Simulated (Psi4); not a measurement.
# HfN4H8 (SMILES N[Hf](N)(N)N) at TPSS/def2-SVP (core potential)

Aim: the vertical ionisation energy of HfN4H8 at TPSS/def2-SVP (core potential), from 2 runs. 

The calculation is run with Psi4 1.11.

4 further runs of the same task are left out: 4 that didn't finish. Runs told in other sessions of the task aren't counted.

## 1. The molecule

HfN4H8: 13 atoms, total charge 0, spin state singlet. SMILES: `N[Hf](N)(N)N`. The coordinates come from a PBE0-D4/def2-TZVP relaxation. This is one conformer, not always the lowest.

Bond lengths: N1–Hf2 2.048 Å, Hf2–N3 2.048 Å, Hf2–N4 2.048 Å, Hf2–N5 2.048 Å, N1–H6 1.010 Å, N1–H7 1.011 Å, N3–H8 1.011 Å, N3–H9 1.010 Å, N4–H10 1.010 Å, N4–H11 1.011 Å, N5–H12 1.010 Å, N5–H13 1.011 Å. Some angles: N1–Hf2–N3 108.5°, N1–Hf2–N4 109.9°, N1–Hf2–N5 109.9°, N3–Hf2–N4 110.0°, N3–Hf2–N5 110.0°, N4–Hf2–N5 108.5°, Hf2–N1–H6 127.0°, Hf2–N1–H7 124.3°, Hf2–N3–H8 124.3°, Hf2–N3–H9 127.0°.

## 2. Energy and forces at TPSS/def2-SVP (core potential)

input.dat

```
memory 2200 mb

molecule system {
  0 1
  N     -1.892290     0.539860    -0.567300
  Hf     0.000170    -0.000190     0.000180
  N     -0.092830    -1.827950     0.920030
  N      1.218200    -0.104950    -1.643110
  N      0.766900     1.394050     1.289870
  H     -2.332080     1.439560    -0.439190
  H     -2.571790    -0.096310    -0.961490
  H     -0.819050    -2.103730     1.566890
  H      0.512350    -2.620290     0.761180
  H      0.933270    -0.115740    -2.611560
  H      2.228090    -0.081500    -1.605960
  H      0.882860     1.300200     2.288380
  H      1.166170     2.276990     1.002090
  symmetry c1
  no_reorient
  no_com
}

set basis def2-SVP
set reference rks
set puream true
set e_convergence 1e-09
set d_convergence 1e-08
set scf_type pk
set dft_radial_points 99
set dft_spherical_points 590

E, wfn = gradient("tpss", return_wfn=True)
oeprop(wfn, "MULLIKEN_CHARGES", "QUADRUPOLE", "LOWDIN_CHARGES", title="TPSS")
```

The run is started by

```console
$ psi4 -i input.dat -o output.dat -n 1
```

output.dat:

```text
[...]
    !!!  WARNING: ECP capability is in beta. Please check occupations closely.  !!!
[...]
  Running in c1 symmetry.
[...]
  Nuclear repulsion =  208.064739135954824
[...]
  Multiplicity = 1
[...]
  Nalpha       = 24
  Nbeta        = 24
[...]
    Number of basis functions: 128
[...]
   @RKS iter   1:  -270.61335543676375    5.00211e-02   1.31189e-02 DIIS/ADIIS
[...]
   @RKS iter  13:  -271.85670924521560   -1.59162e-12   6.64021e-10 DIIS
[...]
  @RKS Final Energy:  -271.85670924521560
   => Energetics <=
    Nuclear Repulsion Energy =            208.0647391359548237
    One-Electron Energy =                -797.1796227840953861
    Two-Electron Energy =                 353.9522604181221936
    DFT Exchange-Correlation Energy =     -36.6940860151972146
    Empirical Dispersion Energy =           0.0000000000000000
    VV10 Nonlocal Energy =                  0.0000000000000000
    Total Energy =                       -271.8567092452155975
[...]
  -Total Gradient:
     Atom            X                  Y                   Z
    ------   -----------------  -----------------  -----------------
       1       -0.008885419936     0.001205087336    -0.002000525213
       2       -0.000011664437     0.000002255407     0.000017071789
       3       -0.001756857214    -0.008114067654     0.003886894827
       4        0.006238939444     0.000503289844    -0.006759475699
       5        0.004440213669     0.006408490833     0.004820765289
       6        0.006828673705    -0.010698024114    -0.000921708788
       7        0.009074273087     0.007144515129     0.004955992399
       8        0.008564073921     0.004284527164    -0.008106496954
       9       -0.006755331181     0.010759295391     0.000927733951
      10        0.002050526442     0.000176919792     0.012596551989
      11       -0.012562992181    -0.000231712690     0.000514367129
      12       -0.002096823363    -0.000277600828    -0.012561953827
[...]
 Multipole Moments:
 ------------------------------------------------------------------------------------
     Multipole            Electronic (a.u.)      Nuclear  (a.u.)        Total (a.u.)
 ------------------------------------------------------------------------------------
 L = 1.  Multiply by 2.5417464519 to convert [e a0] to [Debye]
 Dipole X            :         -0.0027194            0.0032503            0.0005309
 Dipole Y            :         -0.0097508            0.0075022           -0.0022486
 Dipole Z            :          0.0033899           -0.0020220            0.0013679
 Magnitude           :                                                    0.0026850
 L = 2.  Multiply by 1.3450342976 to convert [e a0^2] to [Debye ang]
 Quadrupole XX       :       -249.5601249          216.3761704          -33.1839546
 Quadrupole XY       :         -4.3951960            5.0361531            0.6409572
[...]
```

Run time: 77 s. Hardware: 1 thread of Intel Xeon 6975P-C (Granite Rapids), shared host; peak memory 0.95 GiB.

## 3. The doublet cation, same level

job.py

```python
import psi4

psi4.set_memory('2200 MB')
psi4.set_num_threads(1)
psi4.core.set_output_file('psi4.out', False)

mol = psi4.geometry("""
1 2
N     -1.892290     0.539860    -0.567300
Hf     0.000170    -0.000190     0.000180
N     -0.092830    -1.827950     0.920030
N      1.218200    -0.104950    -1.643110
N      0.766900     1.394050     1.289870
H     -2.332080     1.439560    -0.439190
H     -2.571790    -0.096310    -0.961490
H     -0.819050    -2.103730     1.566890
H      0.512350    -2.620290     0.761180
H      0.933270    -0.115740    -2.611560
H      2.228090    -0.081500    -1.605960
H      0.882860     1.300200     2.288380
H      1.166170     2.276990     1.002090
symmetry c1
no_reorient
no_com
""")

psi4.set_options({
    'basis': 'def2-SVP',
    'reference': 'uks',
    'puream': True,
    'e_convergence': 1e-09,
    'd_convergence': 1e-08,
    'scf_type': 'pk',
    'dft_radial_points': 99,
    'dft_spherical_points': 590,
    'maxiter': 100,
})

E, wfn = psi4.gradient("tpss", return_wfn=True)
psi4.oeprop(wfn, "MULLIKEN_CHARGES", "LOWDIN_CHARGES", "QUADRUPOLE", title="TPSS")
print('gradient / Eh bohr^-1')
print(E.np.round(6))
print(f'energy = {wfn.energy():.10f} Eh')
```

The run is started by

```console
$ python job.py
```

psi4.out (excerpt; [...] marks lines left out):

```text
[...]
    !!!  WARNING: ECP capability is in beta. Please check occupations closely.  !!!
[...]
  Running in c1 symmetry.
[...]
  Nuclear repulsion =  208.064739135954824
[...]
  Multiplicity = 2
[...]
  Nalpha       = 24
  Nbeta        = 23
[...]
    Number of basis functions: 128
[...]
   @UKS iter   1:  -270.59785892998570    6.55176e-02   1.14829e-02 ADIIS/DIIS
[...]
   @UKS iter  43:  -271.57129003801589   -1.98952e-12   8.63241e-09 DIIS
[...]
   @S^2 Observed:                7.593963624E-01
[...]
  @UKS Final Energy:  -271.57129003801589
   => Energetics <=
    Nuclear Repulsion Energy =            208.0647391359548237
    One-Electron Energy =                -787.3411938387138207
    Two-Electron Energy =                 344.0964531101053581
    DFT Exchange-Correlation Energy =     -36.3912884453622496
    Empirical Dispersion Energy =           0.0000000000000000
    VV10 Nonlocal Energy =                  0.0000000000000000
    Total Energy =                       -271.5712900380158885
  UHF NO Occupations:
  HONO-2 :   22  A 1.9985114
  HONO-1 :   23  A 1.9981350
[...]
  -Total Gradient:
     Atom            X                  Y                   Z
    ------   -----------------  -----------------  -----------------
       1       -0.010301992828     0.002259829752     0.001812256091
       2        0.004628366817     0.002861017929    -0.000653941518
       3       -0.002329304181    -0.010381667419     0.000295828414
       4        0.005535071516    -0.009220984737    -0.008228809906
       5       -0.004245796451     0.010201249900     0.007855784195
       6        0.009730632987    -0.013048992188    -0.004359283553
       7        0.011176879574     0.007961727866     0.008823594451
       8        0.009161524274     0.005214593647    -0.012421800395
       9       -0.006914570875     0.014894373584     0.003880620611
      10        0.003433141042     0.003786772952     0.016075709169
      11       -0.015988379228     0.001601131696     0.000327341700
      12        0.000824501315    -0.001140295682    -0.016783699229
[...]
```

On the terminal:

```text
gradient / Eh bohr^-1
[[-0.010302  0.00226   0.001812]
 [ 0.004628  0.002861 -0.000654]
 [-0.002329 -0.010382  0.000296]
 [ 0.005535 -0.009221 -0.008229]
 [-0.004246  0.010201  0.007856]
 [ 0.009731 -0.013049 -0.004359]
 [ 0.011177  0.007962  0.008824]
 [ 0.009162  0.005215 -0.012422]
 [-0.006915  0.014894  0.003881]
 [ 0.003433  0.003787  0.016076]
 [-0.015988  0.001601  0.000327]
 [ 0.000825 -0.00114  -0.016784]
 [-0.004713 -0.014995  0.003368]]
energy = -271.5712900380 Eh
```

Run time: 5.1 min. Hardware: 1 thread of Intel Xeon 6975P-C (Granite Rapids), shared host; peak memory 0.95 GiB.

## 4. Outcome

Level: TPSS/def2-SVP (core potential).

| quantity | value |
| --- | --- |
| singlet HfN4H8: total energy | -271.85671 Eh |
| singlet HfN4H8: dipole moment | 0.01 D |
| singlet HfN4H8: HOMO energy | -5.20 eV |
| singlet HfN4H8: LUMO energy | -0.11 eV |
| singlet HfN4H8: HOMO–LUMO gap | 5.08 eV |
| singlet HfN4H8: largest force on an atom | 0.656 eV/Å |
| doublet cation: total energy | -271.57129 Eh |
| doublet cation: HOMO energy (highest over α and β) | -10.37 eV |
| doublet cation: LUMO energy (lowest over α and β) | -10.36 eV |
| doublet cation: ⟨S²⟩ | 0.759 |
| doublet cation: largest force on an atom | 0.868 eV/Å |
| vertical ionisation energy (to the doublet cation) | 7.767 eV |

In words: Removing an electron at fixed nuclei costs 7.77 eV (179 kcal/mol). The largest force (singlet HfN4H8) is 0.66 eV/Å: the shape isn't a stationary point for this species at this level. The negative HOMO energy of the first species, 5.20 eV, lies 2.57 eV below that difference.
